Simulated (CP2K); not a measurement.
**MNDO run of C2H4AlN (SMILES N#C[CH2][AlH2])**

What is the energy change on altering one bond length of C2H4AlN at MNDO? The job is set up through an ASE script.

The calculation is run with CP2K 2026.2.

1 further run of the same task is left out (set aside as unsound or not needed).

### Step 1. The molecule

C2H4AlN has 8 atoms, charge 0, and is taken as a singlet. As SMILES, `N#C[CH2][AlH2]`. The shape comes from GFN2-xTB, which is rough for such elements, and wasn't checked as a minimum.

Bond lengths: N1–C2 1.150 Å, C2–C3 1.436 Å, C3–Al4 2.017 Å, C3–H5 1.096 Å, C3–H6 1.096 Å, Al4–H7 1.541 Å, Al4–H8 1.542 Å. Angles: N1–C2–C3 175.5°, C2–C3–Al4 87.0°, C2–C3–H5 109.0°, C2–C3–H6 109.1°, Al4–C3–H5 119.6°, Al4–C3–H6 120.1°, C3–Al4–H7 121.4°, C3–Al4–H8 120.9°, H5–C3–H6 108.9°, H7–Al4–H8 117.6°.

### Step 2. Energy and gradient at MNDO

Contents of molecule.xyz:

```xyz
8

N     -1.065280     1.064710     1.651110
C     -0.193280     0.839600     0.936010
C      0.833140     0.475100     0.000460
Al    -0.436660    -0.935720    -0.682840
H      1.729710     0.173350     0.554050
H      1.076100     1.343460    -0.622190
H     -1.440490    -0.632200    -1.812170
H     -0.503230    -2.328300    -0.024430
```

Contents of calc.py:

```python
import numpy as np
from ase.io import read
from ase.calculators.cp2k import CP2K

atoms = read("molecule.xyz")
atoms.set_cell([13.2, 13.7, 13.5])
atoms.center()
inp = """
&FORCE_EVAL
  METHOD QUICKSTEP
  &DFT
    &QS
      METHOD MNDO
      EPS_DEFAULT 1.0E-10
      &SE
        &COULOMB
          CUTOFF [angstrom] 50
          RC_RANGE [angstrom] 0
        &END COULOMB
        &EXCHANGE
          CUTOFF [angstrom] 50
          RC_RANGE [angstrom] 0
        &END EXCHANGE
      &END SE
    &END QS
    ! isolated system
    &POISSON
      PERIODIC NONE
      POISSON_SOLVER ANALYTIC
    &END POISSON
    &SCF
      SCF_GUESS ATOMIC
      EPS_SCF 1.0E-06
      MAX_SCF 40
      &OT
        MINIMIZER DIIS
        PRECONDITIONER FULL_ALL
      &END OT
      &OUTER_SCF
        EPS_SCF 1.0E-06
        MAX_SCF 5
      &END OUTER_SCF
    &END SCF
    ! extra output
    &PRINT
      &MOMENTS
        PERIODIC F
        REFERENCE COM
        MAX_MOMENT 1
      &END MOMENTS
      &MO_CUBES
        NLUMO 1
        NHOMO -1
        WRITE_CUBE F
      &END MO_CUBES
      &HIRSHFELD OFF
      &END HIRSHFELD
    &END PRINT
  &END DFT
  &SUBSYS
  &END SUBSYS
&END FORCE_EVAL
"""
calc = CP2K(command="cp2k.psmp -s", label="mol", inp=inp, basis_set=None, basis_set_file=None, potential_file=None, pseudo_potential=None, xc=None, cutoff=None, max_scf=None, charge=None, uks=False,
            force_eval_method=None, print_level="LOW", poisson_solver=None, stress_tensor=False)
atoms.calc = calc
print("E / eV:", round(atoms.get_potential_energy(), 6))
forces = atoms.get_forces()
print(np.array2string(forces, precision=5, suppress_small=True))
print("largest force / (eV/A): %.4f" % np.linalg.norm(forces, axis=1).max())
```

Run with:

```console
$ OMP_NUM_THREADS=1 python calc.py
```

Standard output:

```text
E / eV: -565.547062
[[-1.80025  0.80104  1.7985 ]
 [ 0.89491 -0.23673 -0.7406 ]
 [-1.59579 -1.56077 -0.62817]
 [ 0.46581 -0.05259 -0.30077]
 [ 0.37303 -0.39886 -0.19768]
 [ 0.16654 -0.05076 -0.55894]
 [ 1.29715 -0.24564  1.36778]
 [ 0.1986   1.74431 -0.7401 ]]
largest force / (eV/A): 2.6678
```

mol.out, cut to the lines that bear on the results:

```text
CP2K| version string:                                       CP2K version 2026.2
[...]
 GLOBAL| Method name                                                        CP2K
[...]
 GLOBAL| Run type                                                   ENERGY_FORCE
[...]
 *** WARNING in qs_kind_types.F:2264 :: Information provided in the input ***
 *** file regarding BASIS for KIND <N> will be ignored!                   ***
 *** WARNING in qs_kind_types.F:2264 :: Information provided in the input ***
 *** file regarding BASIS for KIND <C> will be ignored!                   ***
 *** WARNING in qs_kind_types.F:2264 :: Information provided in the input ***
 *** file regarding BASIS for KIND <Al> will be ignored!                  ***
 *** WARNING in qs_kind_types.F:2264 :: Information provided in the input ***
 *** file regarding BASIS for KIND <H> will be ignored!                   ***
[...]
  *** SCF run converged in     5 steps ***
[...]
 SE_DIPOLE| Moment [Debye]         -1.86731400       0.60441059       1.65758235
 SE_DIPOLE| Derivative [a.u.]       0.00000000       0.00000000       0.00000000
 *** WARNING in qs_scf_post_se.F:140 :: Printing of MO cube files not ***
 *** implemented for Semi-Empirical method.                           ***
 ENERGY| Total FORCE_EVAL ( QS ) energy [hartree]            -20.783473029372079
[...]
```

Run time: 2.9 s. Hardware: 1 thread of Intel Xeon Platinum 8259CL at 2.50GHz (Skylake/Cascade Lake), shared host; peak memory 0.19 GiB.

### Step 3. The distorted shape at the same level

Contents of molecule.xyz:

```xyz
8

N     -0.975659     1.034547     1.706447
C     -0.103659     0.809437     0.991347
C      0.922761     0.444937     0.055797
Al    -0.347039    -0.965883    -0.627503
H      1.729710     0.173350     0.554050
H      1.165721     1.313297    -0.566853
H     -1.350869    -0.662363    -1.756833
H     -0.413609    -2.358463     0.030907
```

Contents of calc.py:

```python
import numpy as np
from ase.io import read
from ase.calculators.cp2k import CP2K

atoms = read("molecule.xyz")
atoms.set_cell([13.1, 13.7, 13.5])
atoms.center()
inp = """
&FORCE_EVAL
    METHOD QUICKSTEP
    &DFT
        &QS
            METHOD MNDO
            EPS_DEFAULT 1.0E-10
            &SE
                &COULOMB
                    CUTOFF [angstrom] 50
                    RC_RANGE [angstrom] 0
                &END COULOMB
                &EXCHANGE
                    CUTOFF [angstrom] 50
                    RC_RANGE [angstrom] 0
                &END EXCHANGE
            &END SE
        &END QS
        &POISSON
            PERIODIC NONE
            POISSON_SOLVER ANALYTIC
        &END POISSON
        &SCF
            SCF_GUESS ATOMIC
            EPS_SCF 1.0E-06
            MAX_SCF 40
            &OT
                MINIMIZER DIIS
                PRECONDITIONER FULL_ALL
            &END OT
            &OUTER_SCF
                EPS_SCF 1.0E-06
                MAX_SCF 5
            &END OUTER_SCF
        &END SCF
        &PRINT
            &MOMENTS
                PERIODIC F
                REFERENCE COM
                MAX_MOMENT 1
            &END MOMENTS
            &MO_CUBES
                NLUMO 1
                NHOMO -1
                WRITE_CUBE F
            &END MO_CUBES
            &HIRSHFELD OFF
            &END HIRSHFELD
        &END PRINT
    &END DFT
    &SUBSYS
    &END SUBSYS
&END FORCE_EVAL
"""
calc = CP2K(command="cp2k.psmp -s", label="gas", inp=inp, basis_set=None, basis_set_file=None, potential_file=None, pseudo_potential=None, xc=None, cutoff=None, max_scf=None, charge=None, uks=False,
            force_eval_method=None, print_level="LOW", poisson_solver=None, stress_tensor=False)
atoms.calc = calc
e = atoms.get_potential_energy()
f = atoms.get_forces()
print(f"energy = {e:.6f} eV")
print("forces (eV/angstrom):")
for s, v in zip(atoms.get_chemical_symbols(), f):
    print(f"{s:2s} {v[0]:10.5f} {v[1]:10.5f} {v[2]:10.5f}")
```

Run with:

```console
$ OMP_NUM_THREADS=1 python calc.py
```

Standard output:

```text
energy = -565.237903 eV
forces (eV/angstrom):
N    -1.79842    0.80375    1.80430
C     0.60307   -0.14664   -0.68859
C    -5.55849   -0.17929   -3.06649
Al    0.37285   -0.07557   -0.34849
H     4.82707   -2.00079    2.38977
H     0.05592    0.10450   -0.71856
H     1.29582   -0.25023    1.36698
H     0.20217    1.74428   -0.73893
```

gas.out, cut to the lines that bear on the results:

```text
CP2K| version string:                                       CP2K version 2026.2
[...]
 GLOBAL| Method name                                                        CP2K
[...]
 GLOBAL| Run type                                                   ENERGY_FORCE
[...]
 *** WARNING in qs_kind_types.F:2264 :: Information provided in the input ***
 *** file regarding BASIS for KIND <N> will be ignored!                   ***
 *** WARNING in qs_kind_types.F:2264 :: Information provided in the input ***
 *** file regarding BASIS for KIND <C> will be ignored!                   ***
 *** WARNING in qs_kind_types.F:2264 :: Information provided in the input ***
 *** file regarding BASIS for KIND <Al> will be ignored!                  ***
 *** WARNING in qs_kind_types.F:2264 :: Information provided in the input ***
 *** file regarding BASIS for KIND <H> will be ignored!                   ***
[...]
  *** SCF run converged in     5 steps ***
[...]
 SE_DIPOLE| Moment [Debye]         -1.87852526       0.61792475       1.65759063
 SE_DIPOLE| Derivative [a.u.]       0.00000000       0.00000000       0.00000000
 *** WARNING in qs_scf_post_se.F:140 :: Printing of MO cube files not ***
 *** implemented for Semi-Empirical method.                           ***
 ENERGY| Total FORCE_EVAL ( QS ) energy [hartree]            -20.772111627265524
[...]
```

It took 2.8 s on 1 thread of Intel Xeon Platinum 8259CL at 2.50GHz (Skylake/Cascade Lake), shared host; peak memory 0.19 GiB.

### Step 4. What came out

At MNDO:

```
                                                         quantity          value
                                        first shape: total energy   -20.78347 Eh
                                       first shape: dipole moment         2.57 D
                                   first shape: heat of formation  53.8 kcal/mol
                                    distorted shape: total energy   -20.77211 Eh
                                   distorted shape: dipole moment         2.58 D
                               distorted shape: heat of formation  61.0 kcal/mol
energy change with the C3–H5 bond shortened from 1.096 to 0.986 Å       0.309 eV
```

**Reading.** With the C3–H5 bond shortened from 1.096 to 0.986 Å the energy rises by 0.31 eV (7.1 kcal/mol). The first shape isn't relaxed at this level, so the change isn't measured from a minimum.
